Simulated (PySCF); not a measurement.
# C3H3DyO6 (Dy(HCOO)3-): the cost of one run

The runs use PySCF 2.14.0; PBE0, Dy lcecp-0-SVP with ECP56, O def2-SVP, C def2-SVP, H def2-SVP; scalar-relativistic core potentials, no spin–orbit coupling.

1 further run of the same task is left out (for a known fault of the program). Runs told in other sessions of the task aren't counted.

## 1. Starting geometry

13 atoms, charge -1, spin multiplicity 1.

Angles: O2–Dy1–O3 49.9°, O2–Dy1–C4 25.0°, O2–Dy1–O6 103.5°, O2–Dy1–O7 126.1°, O2–Dy1–C8 117.0°, O2–Dy1–O10 103.5°, O2–Dy1–O11 126.1°, O2–Dy1–C12 117.0°, O3–Dy1–C4 25.0°, O3–Dy1–O6 126.1°, O3–Dy1–O7 103.5°, O3–Dy1–C8 117.0°, O3–Dy1–O10 126.1°, O3–Dy1–O11 103.5°, O3–Dy1–C12 117.0°, C4–Dy1–O6 117.0°, C4–Dy1–O7 117.0°, C4–Dy1–C8 120.0° and more.

Geometry (Å):

```xyz
13
charge -1, multiplicity 1
Dy    0.0000    0.0000    0.0000
O     2.3641    0.0000    1.1000
O     2.3641    0.0000   -1.1000
C     2.9841    0.0000    0.0000
H     4.0841    0.0000    0.0000
O    -1.1821    2.0474    1.1000
O    -1.1821    2.0474   -1.1000
C    -1.4921    2.5843    0.0000
H    -2.0421    3.5370    0.0000
O    -1.1821   -2.0474    1.1000
O    -1.1821   -2.0474   -1.1000
C    -1.4921   -2.5843    0.0000
H    -2.0421   -3.5370    0.0000
```

Formal oxidation states: Dy +2. Ligands: HCOO is formate. Each metal's 10 4f electrons lie in its core potential, so multiplicities, spins and levels count the valence alone.

## 2. SCF at the start, singlet

The input, run.py (the lines that set the calculation):

```python
mol = gto.M(atom='''
Dy     0.00000     0.00000     0.00000
O      2.36410     0.00000     1.10000
O      2.36410     0.00000    -1.10000
C      2.98410     0.00000     0.00000
H      4.08410     0.00000     0.00000
O     -1.18210     2.04740     1.10000
O     -1.18210     2.04740    -1.10000
C     -1.49210     2.58430     0.00000
H     -2.04210     3.53700     0.00000
O     -1.18210    -2.04740     1.10000
O     -1.18210    -2.04740    -1.10000
C     -1.49210    -2.58430     0.00000
H     -2.04210    -3.53700     0.00000''',
    basis={'Dy': 'lcecp-0-SVP', 'O': 'def2-SVP', 'C': 'def2-SVP', 'H': 'def2-SVP'},
    ecp={'Dy': 'lcecp-0-SVP'},
    charge=-1, spin=0)
mf = dft.RKS(mol, xc='PBE0')
mf.grids.atom_grid = (50, 194)  # f atoms: unpruned, at least (60, 302)
mf = mf.density_fit()  # fitting sets: Dy AutoAux, O def2-universal-JKFIT, C def2-universal-JKFIT, H def2-universal-JKFIT
mf.conv_tol = 1e-08; mf.max_cycle = 55
mf.kernel(dm0)  # dm0: free metal ions and neutral atoms
```

On the command line:

```
OMP_NUM_THREADS=4 python run.py
```

**Question.** How long does this run take on 4 threads of AMD EPYC (Zen 3), shared host, and how much memory does it need?

About 11 s, with a peak of 0.99 GiB.
